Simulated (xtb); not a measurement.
**GFN0-xTB run of CH3F3OSn (SMILES C[O][Sn]([F])([F])[F])**

Aim: the vertical singlet–triplet gap of CH3F3OSn at GFN0-xTB, from 2 runs. 

Program for the calculation: xtb 6.7.1.

19 further runs of the same task are left out: 19 set aside as unsound or not needed.

**1. The system as given**

CH3F3OSn: 9 atoms, total charge 0, spin state singlet. As SMILES, `C[O][Sn]([F])([F])[F]`. Geometry: relaxed at PBE0-D4/def2-TZVP.

Bond lengths: C1–O2 1.423 Å, O2–Sn3 1.916 Å, Sn3–F4 1.890 Å, Sn3–F5 1.881 Å, Sn3–F6 1.890 Å, C1–H7 1.091 Å, C1–H8 1.094 Å, C1–H9 1.094 Å. Some angles: C1–O2–Sn3 120.8°, O2–Sn3–F4 112.5°, O2–Sn3–F5 109.6°, O2–Sn3–F6 112.3°, F4–Sn3–F5 108.0°, F4–Sn3–F6 106.2°, F5–Sn3–F6 108.2°, O2–C1–H7 106.5°, O2–C1–H8 111.9°, O2–C1–H9 112.0°.

**2. Energy and forces at GFN0-xTB**

struc.tmol

```
$coord
      0.408747760757     -2.308111488618      1.700753512163  c
      1.701509402613     -0.577689276298      0.098076785868  o
     -0.091273771819      2.072840586102     -1.597952410984  sn
     -2.569838556879      0.822786754662     -3.845214718389  f
      2.195483811590      4.047226441111     -3.471237918325  f
     -1.809034819104      4.218624600615      0.683135994052  f
      1.838514546648     -3.590479636789      2.450785811027  h
     -0.992862105878     -3.419270449898      0.663860787581  h
     -0.514005505898     -1.353232877845      3.285477840274  h
$end
```

Started as:

```console
$ xtb struc.tmol --grad --gfn0 --json --parallel 1 > struc.out
```

Output:

```text
* xtb version 6.7.1
[...]
[WARNING] Please study the warnings concerning your input carefully
-1- prog_main_parseArguments: The use of '--gfn0' is discouraged, please use '--gfn 0' next time
########################################################################
[...]
          :  # basis functions                  36          :
[...]
          :  # electrons                        38          :
[...]
 Zeroth order Hamiltonian       ...        0 min,  0.000 sec ( 11.946%)
[...]
         ::                     SUMMARY                     ::
         :::::::::::::::::::::::::::::::::::::::::::::::::::::
         :: total energy             -20.968789931740 Eh    ::
         :: gradient norm              0.015683369550 Eh/a0 ::
         :: HOMO-LUMO gap              5.029828643852 eV    ::
         ::.................................................::
         :: H0 energy                -20.894240642370 Eh    ::
         :: repulsion energy           0.084434710652 Eh    ::
         :: electrostat energy        -0.144190560593 Eh    ::
         :: -> Gsolv                   0.000000000000 Eh    ::
         ::    -> Gsasa                0.000000000000 Eh    ::
         ::    -> Gshift               0.000000000000 Eh    ::
         :: dispersion energy         -0.002106707100 Eh    ::
         :: short-range corr.         -0.012686732328 Eh    ::
         :: add. restraining           0.000000000000 Eh    ::
         :: total charge              -0.000000000000 e     ::
         :::::::::::::::::::::::::::::::::::::::::::::::::::::
[...]
        19        2.0000           -0.4210894             -11.4584 (HOMO)
        20                         -0.2362466              -6.4286 (LUMO)
[...]
     #   Z          covCN         q      C6AA      α(0)
     1   6 c        3.780    -0.034    23.725     7.023
     2   8 o        1.623    -0.442    21.534     6.276
     3  50 sn       3.065     0.929   340.581    36.098
     4   9 f        0.710    -0.262    11.958     3.984
     5   9 f        0.711    -0.255    11.879     3.971
     6   9 f        0.710    -0.263    11.962     3.985
     7   1 h        0.924     0.126     1.562     1.955
     8   1 h        0.924     0.100     1.783     2.088
     9   1 h        0.924     0.100     1.786     2.090
[...]
     #   Z sym  total        # sym  WBO       # sym  WBO       # sym  WBO
 ---------------------------------------------------------------------------
     1   6 c    3.944 --     2 o    0.985     8 h    0.979     9 h    0.979
                             7 h    0.978
     2   8 o    2.260 --     1 c    0.985     3 sn   0.851     6 f    0.128
                             4 f    0.128     5 f    0.119
     3  50 sn   3.443 --     5 f    0.875     2 o    0.851     4 f    0.850
                             6 f    0.850
     4   9 f    1.142 --     3 sn   0.850     2 o    0.128
     5   9 f    1.167 --     3 sn   0.875     2 o    0.119
     6   9 f    1.142 --     3 sn   0.850     2 o    0.128
     7   1 h    1.005 --     1 c    0.978
     8   1 h    0.993 --     1 c    0.979
     9   1 h    0.992 --     1 c    0.979
 ---------------------------------------------------------------------------
[...]
          | TOTAL ENERGY              -20.968789931740 Eh   |
          | GRADIENT NORM               0.015683369550 Eh/α |
          | HOMO-LUMO GAP               5.029828643852 eV   |
           -------------------------------------------------
[...]
```

Standard error:

```text
normal termination of xtb
```

It took 0.03 s on 1 thread of Intel Xeon Platinum 8488C (Sapphire Rapids), shared host.

**3. The triplet at the same level**

struc.xyz

```xyz
9

C      0.21630    -1.22140     0.90000
O      0.90040    -0.30570     0.05190
Sn    -0.04830     1.09690    -0.84560
F     -1.35990     0.43540    -2.03480
F      1.16180     2.14170    -1.83690
F     -0.95730     2.23240     0.36150
H      0.97290    -1.90000     1.29690
H     -0.52540    -1.80940     0.35130
H     -0.27200    -0.71610     1.73860
```

Started as:

```console
$ xtb struc.xyz --grad --gfn0 -c 0 -u 2 -P 1 > xtb.out
```

Output (excerpt; [...] marks lines left out):

```text
* xtb version 6.7.1
[...]
[WARNING] Please study the warnings concerning your input carefully
-1- prog_main_parseArguments: The use of '--gfn0' is discouraged, please use '--gfn 0' next time
########################################################################
[...]
          :  # basis functions                  36          :
[...]
          :  # electrons                        38          :
[...]
 Zeroth order Hamiltonian       ...        0 min,  0.000 sec ( 13.552%)
[...]
         ::                     SUMMARY                     ::
         :::::::::::::::::::::::::::::::::::::::::::::::::::::
         :: total energy             -20.783957955262 Eh    ::
         :: gradient norm              0.189799189076 Eh/a0 ::
         :: HOMO-LUMO gap              2.008025571025 eV    ::
         ::.................................................::
         :: H0 energy                -20.709408665895 Eh    ::
         :: repulsion energy           0.084434710654 Eh    ::
         :: electrostat energy        -0.144190560593 Eh    ::
         :: -> Gsolv                   0.000000000000 Eh    ::
         ::    -> Gsasa                0.000000000000 Eh    ::
         ::    -> Gshift               0.000000000000 Eh    ::
         :: dispersion energy         -0.002106707100 Eh    ::
         :: short-range corr.         -0.012686732328 Eh    ::
         :: add. restraining           0.000000000000 Eh    ::
         :: total charge              -0.000000000000 e     ::
         :::::::::::::::::::::::::::::::::::::::::::::::::::::
[...]
        20        1.0000           -0.2362466              -6.4286 (HOMO)
        21                         -0.1624531              -4.4206 (LUMO)
[...]
          | TOTAL ENERGY              -20.783957955262 Eh   |
          | GRADIENT NORM               0.189799189076 Eh/α |
          | HOMO-LUMO GAP               2.008025571025 eV   |
           -------------------------------------------------
[...]
```

Standard error:

```text
normal termination of xtb
```

Wall time 0.03 s (1 thread of Intel Xeon Platinum 8488C (Sapphire Rapids), shared host).

**4. Results**

At GFN0-xTB:

| quantity | value |
| --- | --- |
| singlet: total energy | -20.96879 Eh |
| singlet: dipole moment | 3.14 D |
| singlet: HOMO energy | -11.46 eV |
| singlet: LUMO energy | -6.43 eV |
| singlet: HOMO–LUMO gap | 5.03 eV |
| singlet: dispersion energy | -5.53 kJ/mol |
| singlet: largest force on an atom | 0.564 eV/Å |
| singlet: mean polarisability (D4 model) | 67.5 bohr³ |
| triplet: total energy | -20.78396 Eh |
| triplet: dipole moment | 9.36 D |
| triplet: HOMO energy (partly filled) | -6.43 eV |
| triplet: LUMO energy | -4.42 eV |
| triplet: dispersion energy | -5.53 kJ/mol |
| triplet: largest force on an atom | 5.636 eV/Å |
| triplet: mean polarisability (D4 model) | 67.5 bohr³ |
| vertical energy of the triplet above the singlet | 5.030 eV |

**Reading.** The method runs without spin polarisation, so open shells lack the exchange term that lowers high spin: such gaps come out too high and can have the wrong sign. The largest force (singlet) is 0.56 eV/Å: the shape isn't a stationary point for this species at this level. At this shape the triplet lies 5.03 eV (116 kcal/mol) above the singlet.
